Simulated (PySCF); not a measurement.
# C₃H₇BrSi: core binding energies at several levels of theory

How much do the core binding energies of C₃H₇BrSi (`Br[SiH2]C1CC1`) depend on the level of theory, and what does each level cost?

The runs use PySCF 2.14.0, with density-fitted response routines of our own; the level of theory stands in each step. All values are computed, except where a source is named. Atoms are numbered from 0 throughout.

### Step 1. The molecule as given

12 atoms, charge 0, multiplicity 1; geometry from: GFN2-xTB. The atoms were then displaced at random by about 0.01 Å, so the start is not that level's minimum.

Bonds of the start (Å): Br0–Si1 2.22, Si1–C2 1.89, C2–C3 1.47, C3–C4 1.49, C4–C2 1.49, Si1–H5 1.45, Si1–H6 1.46, C2–H7 1.07, C3–H8 1.09, C3–H9 1.11, C4–H10 1.09, C4–H11 1.06.

### Step 2. Optimising the geometry at PBE0-D3(BJ)/def2-SVP

What the job is given:

```
{"job": {"xc": "PBE0", "basis": "def2-SVP", "d3": "d3bj", "grid": 1, "shake": 0.01, "kind": "geom"}, "charge": 0, "multiplicity": 1}
Br     1.896190     0.856880     1.777970
Si     1.675230    -0.033670    -0.244260
C     -0.164530    -0.286030    -0.596260
C     -1.078400    -0.634960     0.507590
C     -1.173900     0.706020    -0.128690
H      2.410340    -1.280250    -0.162540
H      2.291990     0.932270    -1.154400
H     -0.335070    -0.734950    -1.554850
H     -0.746000    -0.702910     1.544480
H     -1.896930    -1.349660     0.297280
H     -0.850570     1.556150     0.476290
H     -1.988670     0.942830    -0.771630
```

The run is started by

```
> OMP_NUM_THREADS=1 python probes_run.py task.json out
```

The driver reads the jobs from task.json and runs them one after another.

The log of the run:

```text
step   0  E = -2981.15441537  max force = 0.034816
step   1  E = -2981.15879332  max force = 0.004756
step   2  E = -2981.15892035  max force = 0.000952
step   3  E = -2981.15893753  max force = 0.000598
step   4  E = -2981.15894086  max force = 0.000191
optimisation converged
```

Wall time 31 s (1 thread of Intel Xeon Platinum 8488C, shared host); peak memory 0.54 GiB.

Step by step:

| step | energy from step 0 (eV) | largest force component (eV/Å) |
| --- | --- | --- |
| 0 | 0.0000 | 1.7903 |
| 1 | -0.1191 | 0.2446 |
| 2 | -0.1226 | 0.0490 |
| 3 | -0.1231 | 0.0308 |
| 4 | -0.1231 | 0.0098 |

Close pairs (by a distance rule), those that changed most:

| bond | before (Å) | after (Å) | change (Å) |
| --- | --- | --- | --- |
| Si1–H5 | 1.449 | 1.491 | +0.042 |
| C2–C3 | 1.475 | 1.509 | +0.035 |
| Si1–C2 | 1.890 | 1.857 | -0.033 |
| C4–H11 | 1.065 | 1.093 | +0.028 |
| Si1–H6 | 1.463 | 1.491 | +0.028 |
| C2–H7 | 1.072 | 1.098 | +0.025 |
| Br0–Si1 | 2.221 | 2.240 | +0.019 |
| C2–C4 | 1.491 | 1.509 | +0.019 |

The final coordinates are the input of the step that follows.

| at the end point | value |
| --- | --- |
| point group (found at 0.08 Å tolerance) | Cs |
| rotational constants (GHz, main isotopes) | 4.570, 1.439, 1.214 |
| dipole moment (D) | 2.00 |

### Step 3. X-ray photoelectron lines: SCAN, X2C

What the job is given:

```
{"job": {"kind": "xps"}, "charge": 0, "multiplicity": 1}
Br     1.660060     1.827693     2.180932
Si     1.500273     0.895938     0.150707
C     -0.293364     0.585948    -0.219198
C     -1.267659     0.164591     0.853963
C     -1.379537     1.523226     0.249438
H      2.294231    -0.365913     0.182535
H      2.117208     1.843883    -0.821304
H     -0.453230     0.133488    -1.206241
H     -0.901970     0.094019     1.883119
H     -2.012820    -0.589499     0.587372
H     -1.089205     2.379555     0.866136
H     -2.203034     1.723199    -0.440860
```

Level: delta-SCF UKS SCAN, pcX-2 on the ionised atom, pcseg-1 elsewhere, spin-free X2C.

The log of the run:

```text
ground state, core basis on atom 1 (Si), 164 functions
  cycle   1  E = -3007.23554301  |g| = 4.30e-01
  cycle   2  E = -3007.18436799  |g| = 6.06e-01
  cycle   3  E = -3007.28649460  |g| = 4.99e-02
  cycle   4  E = -3007.28716064  |g| = 1.45e-02
  cycle   5  E = -3007.28720356  |g| = 5.45e-03
  cycle   6  E = -3007.28721596  |g| = 1.79e-03
  cycle   7  E = -3007.28721534  |g| = 5.12e-04
  cycle   8  E = -3007.28721771  |g| = 1.85e-04
  E(ground) = -3007.42882970 Eh
hole in Si 1s of atom 1
  cycle   1  E = -2938.32873356  |g| = 4.35e+00
  cycle   2  E = -2937.90818784  |g| = 2.38e+00
  cycle   3  E = -2938.54456260  |g| = 1.09e+00
  cycle   4  E = -2939.29725256  |g| = 3.98e-01
  cycle   5  E = -2939.38891243  |g| = 1.18e-01
  cycle   6  E = -2939.39449591  |g| = 5.75e-02
  cycle   7  E = -2939.39615167  |g| = 1.41e-02
  cycle   8  E = -2939.39625286  |g| = 4.49e-03
  cycle   9  E = -2939.39626255  |g| = 1.66e-03
  cycle  10  E = -2939.39626680  |g| = 4.77e-04
  E(ion) = -2939.54320744 Eh   <S^2> = 0.7525   hole on atom = 1.000   binding energy = 1847.262 eV
hole in Si 2p of atom 1
  cycle   1  E = -3002.98809244  |g| = 1.24e+00
  cycle   2  E = -3002.46142061  |g| = 1.40e+00
  cycle   3  E = -3003.18139613  |g| = 4.50e-01
  cycle   4  E = -3003.31277112  |g| = 1.22e-01
  cycle   5  E = -3003.32049049  |g| = 4.67e-02
  cycle   6  E = -3003.32160812  |g| = 1.35e-02
  cycle   7  E = -3003.32169787  |g| = 3.89e-03
  cycle   8  E = -3003.32170759  |g| = 1.56e-03
  cycle   9  E = -3003.32170780  |g| = 4.59e-04
  E(ion) = -3003.47203703 Eh   <S^2> = 0.7522   hole on atom = 1.003   binding energy = 107.670 eV
  2p3/2 = 107.393 eV   2p1/2 = 108.021 eV
ground state, core basis on atom 2 (C), 153 functions
  cycle   1  E = -3007.19417818  |g| = 6.15e-02
  cycle   2  E = -3007.19416600  |g| = 2.61e-02
  cycle   3  E = -3007.19425529  |g| = 1.95e-02
  cycle   4  E = -3007.19437013  |g| = 2.42e-03
  cycle   5  E = -3007.19436523  |g| = 7.44e-04
  cycle   6  E = -3007.19436244  |g| = 1.03e-04
  E(ground) = -3007.37666923 Eh
hole in C 1s of atom 2
  cycle   1  E = -2995.93649411  |g| = 1.52e+00
  cycle   2  E = -2994.93077904  |g| = 2.03e+00
  cycle   3  E = -2996.45033654  |g| = 3.86e-01
  cycle   4  E = -2996.50472228  |g| = 1.62e-01
  cycle   5  E = -2996.51893662  |g| = 5.57e-02
  cycle   6  E = -2996.52076244  |g| = 7.88e-03
  cycle   7  E = -2996.52081601  |g| = 4.33e-03
  cycle   8  E = -2996.52082893  |g| = 2.39e-03
  cycle   9  E = -2996.52083438  |g| = 1.06e-03
  cycle  10  E = -2996.52083468  |g| = 2.53e-04
  E(ion) = -2996.70134576 Eh   <S^2> = 0.7727   hole on atom = 1.000   binding energy = 290.490 eV
ground state, core basis on atom 3 (C), 153 functions
  cycle   1  E = -3007.19345616  |g| = 5.69e-02
  cycle   2  E = -3007.19342222  |g| = 1.90e-02
  cycle   3  E = -3007.19337550  |g| = 2.27e-02
  cycle   4  E = -3007.19350583  |g| = 1.21e-03
  cycle   5  E = -3007.19350871  |g| = 3.90e-04
  E(ground) = -3007.37557716 Eh
hole in C 1s of atom 3
  cycle   1  E = -2995.93458143  |g| = 1.51e+00
  cycle   2  E = -2995.07950829  |g| = 1.94e+00
  cycle   3  E = -2996.45396827  |g| = 3.48e-01
  cycle   4  E = -2996.50290103  |g| = 9.32e-02
  cycle   5  E = -2996.50631212  |g| = 3.54e-02
  cycle   6  E = -2996.50693371  |g| = 1.21e-02
  cycle   7  E = -2996.50701670  |g| = 4.54e-03
  cycle   8  E = -2996.50702826  |g| = 2.19e-03
  cycle   9  E = -2996.50703026  |g| = 1.38e-03
  cycle  10  E = -2996.50703222  |g| = 3.61e-04
  E(ion) = -2996.68801826 Eh   <S^2> = 0.7712   hole on atom = 1.000   binding energy = 290.823 eV
```

Wall time 25 s (1 thread of Intel Xeon Platinum 8488C, shared host); peak memory 0.5 GiB.

Binding energies by hole, beside the orbital energy of the ground state; the difference holds orbital relaxation and, for a density functional, its self-interaction error:

| hole | stands for | environment | ΔSCF (eV; 2p as the shell's mean) | −ε (eV) | ⟨S²⟩ |
| --- | --- | --- | --- | --- | --- |
| Si1s on Si1 | Si1 | silicon bonded to C, Br, 2 H | 1847.26 | 1794.3 | 0.753 |
| Si2p on Si1 | Si1 | silicon bonded to C, Br, 2 H | 107.60 | 97.0 | 0.752 |
| C1s on C2 | C2 | three-membered-ring carbon | 290.49 | 274.0 | 0.773 |
| C1s on C3 | C3, C4 | three-membered-ring carbon | 290.82 | 274.0 | 0.771 |

Each hole run stands for the others of its class of like atoms.

With the spin-orbit splitting: Si1 2p3/2 107.39, 2p1/2 108.02 eV. The table gives each 2p level as the mean over the whole 2p shell (two parts 2p3/2, one part 2p1/2), which differs a little from the single hole in the log.

### Step 4. Core holes by ΔSCF: B3LYP, X2C

Same as in step 3 but for these lines:

```diff
@@ -1,2 +1,2 @@
-{"job": {"kind": "xps"}, "charge": 0, "multiplicity": 1}
+{"job": {"kind": "xps", "xc": "B3LYP"}, "charge": 0, "multiplicity": 1}
 Br     1.660060     1.827693     2.180932
```

Level: delta-SCF UKS B3LYP, pcX-2 on the ionised atom, pcseg-1 elsewhere, spin-free X2C.

The log of the run:

```text
ground state, core basis on atom 1 (Si), 164 functions
  cycle   1  E = -3007.36504698  |g| = 3.60e-01
  cycle   2  E = -3007.34720877  |g| = 4.47e-01
  cycle   3  E = -3007.40120792  |g| = 3.67e-02
  cycle   4  E = -3007.40151877  |g| = 1.33e-02
  cycle   5  E = -3007.40156069  |g| = 4.10e-03
  cycle   6  E = -3007.40156949  |g| = 9.19e-04
  cycle   7  E = -3007.40156676  |g| = 2.20e-04
  E(ground) = -3007.40488542 Eh
hole in Si 1s of atom 1
  cycle   1  E = -2938.48177011  |g| = 4.39e+00
  cycle   2  E = -2938.41236776  |g| = 2.21e+00
  cycle   3  E = -2939.03100910  |g| = 8.99e-01
  cycle   4  E = -2939.49111785  |g| = 3.46e-01
  cycle   5  E = -2939.56334868  |g| = 7.84e-02
  cycle   6  E = -2939.56577093  |g| = 3.43e-02
  cycle   7  E = -2939.56634489  |g| = 6.76e-03
  cycle   8  E = -2939.56637328  |g| = 1.61e-03
  cycle   9  E = -2939.56637475  |g| = 3.92e-04
  E(ion) = -2939.56970522 Eh   <S^2> = 0.7519   hole on atom = 1.000   binding energy = 1845.889 eV
hole in Si 2p of atom 1
  cycle   1  E = -3003.11082459  |g| = 1.23e+00
  cycle   2  E = -3002.83292326  |g| = 1.23e+00
  cycle   3  E = -3003.36652641  |g| = 3.44e-01
  cycle   4  E = -3003.44184398  |g| = 8.80e-02
  cycle   5  E = -3003.44588710  |g| = 3.20e-02
  cycle   6  E = -3003.44639584  |g| = 6.90e-03
  cycle   7  E = -3003.44642119  |g| = 1.20e-03
  cycle   8  E = -3003.44642031  |g| = 6.74e-04
  cycle   9  E = -3003.44642239  |g| = 1.93e-04
  E(ion) = -3003.44980078 Eh   <S^2> = 0.7530   hole on atom = 1.002   binding energy = 107.623 eV
  2p3/2 = 107.339 eV   2p1/2 = 107.964 eV
ground state, core basis on atom 2 (C), 153 functions
  cycle   1  E = -3007.33475047  |g| = 4.54e-02
  cycle   2  E = -3007.33466630  |g| = 2.74e-02
  cycle   3  E = -3007.33478843  |g| = 1.79e-02
  cycle   4  E = -3007.33487432  |g| = 2.05e-03
  cycle   5  E = -3007.33487670  |g| = 3.35e-04
  E(ground) = -3007.33761911 Eh
hole in C 1s of atom 2
  cycle   1  E = -2996.08224537  |g| = 1.53e+00
  cycle   2  E = -2995.28378202  |g| = 1.94e+00
  cycle   3  E = -2996.61547101  |g| = 3.07e-01
  cycle   4  E = -2996.65155435  |g| = 1.11e-01
  cycle   5  E = -2996.65808654  |g| = 3.24e-02
  cycle   6  E = -2996.65869725  |g| = 2.99e-03
  cycle   7  E = -2996.65870459  |g| = 1.53e-03
  cycle   8  E = -2996.65870668  |g| = 7.65e-04
  cycle   9  E = -2996.65870859  |g| = 2.25e-04
  E(ion) = -2996.66141305 Eh   <S^2> = 0.7608   hole on atom = 1.000   binding energy = 290.514 eV
ground state, core basis on atom 3 (C), 153 functions
  cycle   1  E = -3007.33439422  |g| = 4.39e-02
  cycle   2  E = -3007.33434398  |g| = 2.29e-02
  cycle   3  E = -3007.33439666  |g| = 1.67e-02
  cycle   4  E = -3007.33446480  |g| = 1.06e-03
  cycle   5  E = -3007.33446471  |g| = 2.79e-04
  E(ground) = -3007.33714212 Eh
hole in C 1s of atom 3
  cycle   1  E = -2996.07912167  |g| = 1.52e+00
  cycle   2  E = -2995.43195085  |g| = 1.84e+00
  cycle   3  E = -2996.61065030  |g| = 2.79e-01
  cycle   4  E = -2996.64178483  |g| = 6.56e-02
  cycle   5  E = -2996.64356227  |g| = 2.54e-02
  cycle   6  E = -2996.64390667  |g| = 4.26e-03
  cycle   7  E = -2996.64391331  |g| = 1.62e-03
  cycle   8  E = -2996.64391606  |g| = 9.70e-04
  cycle   9  E = -2996.64391650  |g| = 3.52e-04
  E(ion) = -2996.64661119 Eh   <S^2> = 0.7606   hole on atom = 1.000   binding energy = 290.904 eV
```

It took 37 s on 1 thread of Intel Xeon Platinum 8488C, shared host; peak memory 0.64 GiB.

The holes in one table. −ε is the ground-state orbital energy:

| hole | stands for | environment | ΔSCF (eV; 2p as the shell's mean) | −ε (eV) | ⟨S²⟩ |
| --- | --- | --- | --- | --- | --- |
| Si1s on Si1 | Si1 | silicon bonded to C, Br, 2 H | 1845.89 | 1803.8 | 0.752 |
| Si2p on Si1 | Si1 | silicon bonded to C, Br, 2 H | 107.55 | 99.6 | 0.753 |
| C1s on C2 | C2 | three-membered-ring carbon | 290.51 | 277.3 | 0.761 |
| C1s on C3 | C3, C4 | three-membered-ring carbon | 290.90 | 277.4 | 0.761 |

Each hole run stands for the others of its class of like atoms.

With the spin-orbit splitting: Si1 2p3/2 107.34, 2p1/2 107.96 eV. The table gives each 2p level as the mean over the whole 2p shell (two parts 2p3/2, one part 2p1/2), which differs a little from the single hole in the log.

### Step 5. X-ray photoelectron lines: PBE0, X2C

Same as in step 4 but for these lines:

```diff
@@ -1,2 +1,2 @@
-{"job": {"kind": "xps", "xc": "B3LYP"}, "charge": 0, "multiplicity": 1}
+{"job": {"kind": "xps", "xc": "PBE0"}, "charge": 0, "multiplicity": 1}
 Br     1.660060     1.827693     2.180932
```

Method: delta-SCF UKS PBE0, pcX-2 on the ionised atom, pcseg-1 elsewhere, spin-free X2C.

The log of the run:

```text
ground state, core basis on atom 1 (Si), 164 functions
  cycle   1  E = -3006.75107977  |g| = 3.15e-01
  cycle   2  E = -3006.74524472  |g| = 3.52e-01
  cycle   3  E = -3006.77871306  |g| = 3.13e-02
  cycle   4  E = -3006.77894068  |g| = 1.15e-02
  cycle   5  E = -3006.77897251  |g| = 3.05e-03
  cycle   6  E = -3006.77897532  |g| = 6.42e-04
  cycle   7  E = -3006.77897639  |g| = 1.41e-04
  E(ground) = -3006.78158199 Eh
hole in Si 1s of atom 1
  cycle   1  E = -2937.88940170  |g| = 4.39e+00
  cycle   2  E = -2938.01359761  |g| = 2.05e+00
  cycle   3  E = -2938.55977139  |g| = 7.97e-01
  cycle   4  E = -2938.92075534  |g| = 2.88e-01
  cycle   5  E = -2938.97159658  |g| = 6.00e-02
  cycle   6  E = -2938.97302138  |g| = 2.52e-02
  cycle   7  E = -2938.97333605  |g| = 4.55e-03
  cycle   8  E = -2938.97334577  |g| = 1.14e-03
  cycle   9  E = -2938.97334613  |g| = 3.10e-04
  E(ion) = -2938.97597647 Eh   <S^2> = 0.7520   hole on atom = 1.000   binding energy = 1845.085 eV
hole in Si 2p of atom 1
  cycle   1  E = -3002.50051662  |g| = 1.23e+00
  cycle   2  E = -3002.32528529  |g| = 1.12e+00
  cycle   3  E = -3002.77004484  |g| = 3.11e-01
  cycle   4  E = -3002.83181108  |g| = 7.27e-02
  cycle   5  E = -3002.83456355  |g| = 2.64e-02
  cycle   6  E = -3002.83490932  |g| = 5.29e-03
  cycle   7  E = -3002.83492256  |g| = 1.05e-03
  cycle   8  E = -3002.83492341  |g| = 6.21e-04
  cycle   9  E = -3002.83492479  |g| = 2.08e-04
  E(ion) = -3002.83759396 Eh   <S^2> = 0.7538   hole on atom = 1.002   binding energy = 107.321 eV
  2p3/2 = 107.040 eV   2p1/2 = 107.662 eV
ground state, core basis on atom 2 (C), 153 functions
  cycle   1  E = -3006.71366526  |g| = 6.00e-02
  cycle   2  E = -3006.71362824  |g| = 2.24e-02
  cycle   3  E = -3006.71364115  |g| = 2.12e-02
  cycle   4  E = -3006.71376720  |g| = 1.33e-03
  cycle   5  E = -3006.71376459  |g| = 2.56e-04
  E(ground) = -3006.71585497 Eh
hole in C 1s of atom 2
  cycle   1  E = -2995.47823319  |g| = 1.53e+00
  cycle   2  E = -2994.84445133  |g| = 1.81e+00
  cycle   3  E = -2996.01372006  |g| = 2.96e-01
  cycle   4  E = -2996.04886849  |g| = 9.44e-02
  cycle   5  E = -2996.05351731  |g| = 2.76e-02
  cycle   6  E = -2996.05395647  |g| = 2.93e-03
  cycle   7  E = -2996.05396826  |g| = 1.37e-03
  cycle   8  E = -2996.05396876  |g| = 7.47e-04
  cycle   9  E = -2996.05397038  |g| = 2.31e-04
  E(ion) = -2996.05601650 Eh   <S^2> = 0.7644   hole on atom = 1.000   binding energy = 290.069 eV
ground state, core basis on atom 3 (C), 153 functions
  cycle   1  E = -3006.71271034  |g| = 5.98e-02
  cycle   2  E = -3006.71266467  |g| = 2.28e-02
  cycle   3  E = -3006.71268416  |g| = 2.07e-02
  cycle   4  E = -3006.71278779  |g| = 9.67e-04
  cycle   5  E = -3006.71278840  |g| = 2.09e-04
  E(ground) = -3006.71480906 Eh
hole in C 1s of atom 3
  cycle   1  E = -2995.47744319  |g| = 1.52e+00
  cycle   2  E = -2994.99061370  |g| = 1.70e+00
  cycle   3  E = -2996.00994907  |g| = 2.69e-01
  cycle   4  E = -2996.03925346  |g| = 5.91e-02
  cycle   5  E = -2996.04071859  |g| = 2.31e-02
  cycle   6  E = -2996.04101069  |g| = 4.10e-03
  cycle   7  E = -2996.04102501  |g| = 1.84e-03
  cycle   8  E = -2996.04102818  |g| = 1.06e-03
  cycle   9  E = -2996.04102907  |g| = 3.22e-04
  E(ion) = -2996.04304605 Eh   <S^2> = 0.7640   hole on atom = 1.000   binding energy = 290.393 eV
```

Run time: 45 s. Hardware: 1 thread of Intel Xeon Platinum 8488C, shared host; peak memory 0.64 GiB.

Binding energies by hole, beside the orbital energy of the ground state; the difference holds orbital relaxation and, for a density functional, its self-interaction error:

| hole | stands for | environment | ΔSCF (eV; 2p as the shell's mean) | −ε (eV) | ⟨S²⟩ |
| --- | --- | --- | --- | --- | --- |
| Si1s on Si1 | Si1 | silicon bonded to C, Br, 2 H | 1845.08 | 1807.5 | 0.752 |
| Si2p on Si1 | Si1 | silicon bonded to C, Br, 2 H | 107.25 | 100.4 | 0.754 |
| C1s on C2 | C2 | three-membered-ring carbon | 290.07 | 278.8 | 0.764 |
| C1s on C3 | C3, C4 | three-membered-ring carbon | 290.39 | 278.7 | 0.764 |

Each hole run stands for the others of its class of like atoms.

With the spin-orbit splitting: Si1 2p3/2 107.04, 2p1/2 107.66 eV. The table gives each 2p level as the mean over the whole 2p shell (two parts 2p3/2, one part 2p1/2), which differs a little from the single hole in the log.

### Step 6. Core-electron binding energies: PBE, X2C

Same as in step 5 but for these lines:

```diff
@@ -1,2 +1,2 @@
-{"job": {"kind": "xps", "xc": "PBE0"}, "charge": 0, "multiplicity": 1}
+{"job": {"kind": "xps", "xc": "PBE"}, "charge": 0, "multiplicity": 1}
 Br     1.660060     1.827693     2.180932
```

Level: delta-SCF UKS PBE, pcX-2 on the ionised atom, pcseg-1 elsewhere, spin-free X2C.

The log of the run:

```text
ground state, core basis on atom 1 (Si), 164 functions
  cycle   1  E = -3006.59586464  |g| = 4.36e-01
  cycle   2  E = -3006.51094791  |g| = 7.12e-01
  cycle   3  E = -3006.64885711  |g| = 6.18e-02
  cycle   4  E = -3006.64990084  |g| = 1.65e-02
  cycle   5  E = -3006.64995527  |g| = 7.80e-03
  cycle   6  E = -3006.64997852  |g| = 2.17e-03
  cycle   7  E = -3006.64998163  |g| = 5.26e-04
  cycle   8  E = -3006.64997934  |g| = 1.66e-04
  E(ground) = -3006.65360221 Eh
hole in Si 1s of atom 1
  cycle   1  E = -2937.79641581  |g| = 4.42e+00
  cycle   2  E = -2936.86422362  |g| = 2.70e+00
  cycle   3  E = -2937.65207848  |g| = 1.31e+00
  cycle   4  E = -2938.70461642  |g| = 5.51e-01
  cycle   5  E = -2938.86733496  |g| = 2.08e-01
  cycle   6  E = -2938.88596171  |g| = 8.54e-02
  cycle   7  E = -2938.88938645  |g| = 2.40e-02
  cycle   8  E = -2938.88969689  |g| = 6.90e-03
  cycle   9  E = -2938.88972355  |g| = 1.51e-03
  cycle  10  E = -2938.88972457  |g| = 6.23e-04
  cycle  11  E = -2938.88972636  |g| = 7.84e-05
  E(ion) = -2938.89337872 Eh   <S^2> = 0.7515   hole on atom = 1.000   binding energy = 1843.850 eV
hole in Si 2p of atom 1
  cycle   1  E = -3002.38282225  |g| = 1.23e+00
  cycle   2  E = -3001.53759278  |g| = 1.64e+00
  cycle   3  E = -3002.53789370  |g| = 5.15e-01
  cycle   4  E = -3002.70318058  |g| = 1.72e-01
  cycle   5  E = -3002.71767020  |g| = 7.24e-02
  cycle   6  E = -3002.72036024  |g| = 1.90e-02
  cycle   7  E = -3002.72054702  |g| = 3.90e-03
  cycle   8  E = -3002.72055600  |g| = 1.97e-03
  cycle   9  E = -3002.72055725  |g| = 4.41e-04
  E(ion) = -3002.72426249 Eh   <S^2> = 0.7522   hole on atom = 1.002   binding energy = 106.923 eV
  2p3/2 = 106.625 eV   2p1/2 = 107.257 eV
ground state, core basis on atom 2 (C), 153 functions
  cycle   1  E = -3006.58358095  |g| = 7.53e-02
  cycle   2  E = -3006.58328990  |g| = 3.98e-02
  cycle   3  E = -3006.58321735  |g| = 4.33e-02
  cycle   4  E = -3006.58374650  |g| = 4.53e-03
  cycle   5  E = -3006.58375582  |g| = 8.86e-04
  cycle   6  E = -3006.58375341  |g| = 1.60e-04
  E(ground) = -3006.58670817 Eh
hole in C 1s of atom 2
  cycle   1  E = -2995.36048950  |g| = 1.54e+00
  cycle   2  E = -2993.91711335  |g| = 2.30e+00
  cycle   3  E = -2995.85286213  |g| = 4.08e-01
  cycle   4  E = -2995.90218847  |g| = 2.34e-01
  cycle   5  E = -2995.93431752  |g| = 6.96e-02
  cycle   6  E = -2995.93729910  |g| = 7.74e-03
  cycle   7  E = -2995.93732076  |g| = 4.42e-03
  cycle   8  E = -2995.93733347  |g| = 7.94e-04
  cycle   9  E = -2995.93733398  |g| = 2.44e-04
  E(ion) = -2995.94022813 Eh   <S^2> = 0.7616   hole on atom = 1.000   binding energy = 289.705 eV
ground state, core basis on atom 3 (C), 153 functions
  cycle   1  E = -3006.58314963  |g| = 7.38e-02
  cycle   2  E = -3006.58297852  |g| = 3.31e-02
  cycle   3  E = -3006.58284887  |g| = 3.98e-02
  cycle   4  E = -3006.58323877  |g| = 2.39e-03
  cycle   5  E = -3006.58323687  |g| = 6.80e-04
  cycle   6  E = -3006.58323973  |g| = 1.02e-04
  E(ground) = -3006.58610648 Eh
hole in C 1s of atom 3
  cycle   1  E = -2995.36100659  |g| = 1.53e+00
  cycle   2  E = -2993.98654598  |g| = 2.25e+00
  cycle   3  E = -2995.86109511  |g| = 3.62e-01
  cycle   4  E = -2995.91259252  |g| = 1.51e-01
  cycle   5  E = -2995.92241651  |g| = 7.44e-02
  cycle   6  E = -2995.92536354  |g| = 1.16e-02
  cycle   7  E = -2995.92543845  |g| = 2.47e-03
  cycle   8  E = -2995.92544263  |g| = 1.08e-03
  cycle   9  E = -2995.92544291  |g| = 3.78e-04
  E(ion) = -2995.92830437 Eh   <S^2> = 0.7612   hole on atom = 1.000   binding energy = 290.014 eV
```

Run time: 16 s. Hardware: 1 thread of Intel Xeon Platinum 8488C, shared host; peak memory 0.54 GiB.

Binding energies by hole, beside the orbital energy of the ground state; the difference holds orbital relaxation and, for a density functional, its self-interaction error:

| hole | stands for | environment | ΔSCF (eV; 2p as the shell's mean) | −ε (eV) | ⟨S²⟩ |
| --- | --- | --- | --- | --- | --- |
| Si1s on Si1 | Si1 | silicon bonded to C, Br, 2 H | 1843.85 | 1784.3 | 0.751 |
| Si2p on Si1 | Si1 | silicon bonded to C, Br, 2 H | 106.84 | 94.8 | 0.752 |
| C1s on C2 | C2 | three-membered-ring carbon | 289.71 | 269.5 | 0.762 |
| C1s on C3 | C3, C4 | three-membered-ring carbon | 290.01 | 269.5 | 0.761 |

Each hole run stands for the others of its class of like atoms.

With the spin-orbit splitting: Si1 2p3/2 106.62, 2p1/2 107.26 eV. The table gives each 2p level as the mean over the whole 2p shell (two parts 2p3/2, one part 2p1/2), which differs a little from the single hole in the log.

(Continued in part 2 of 2.)
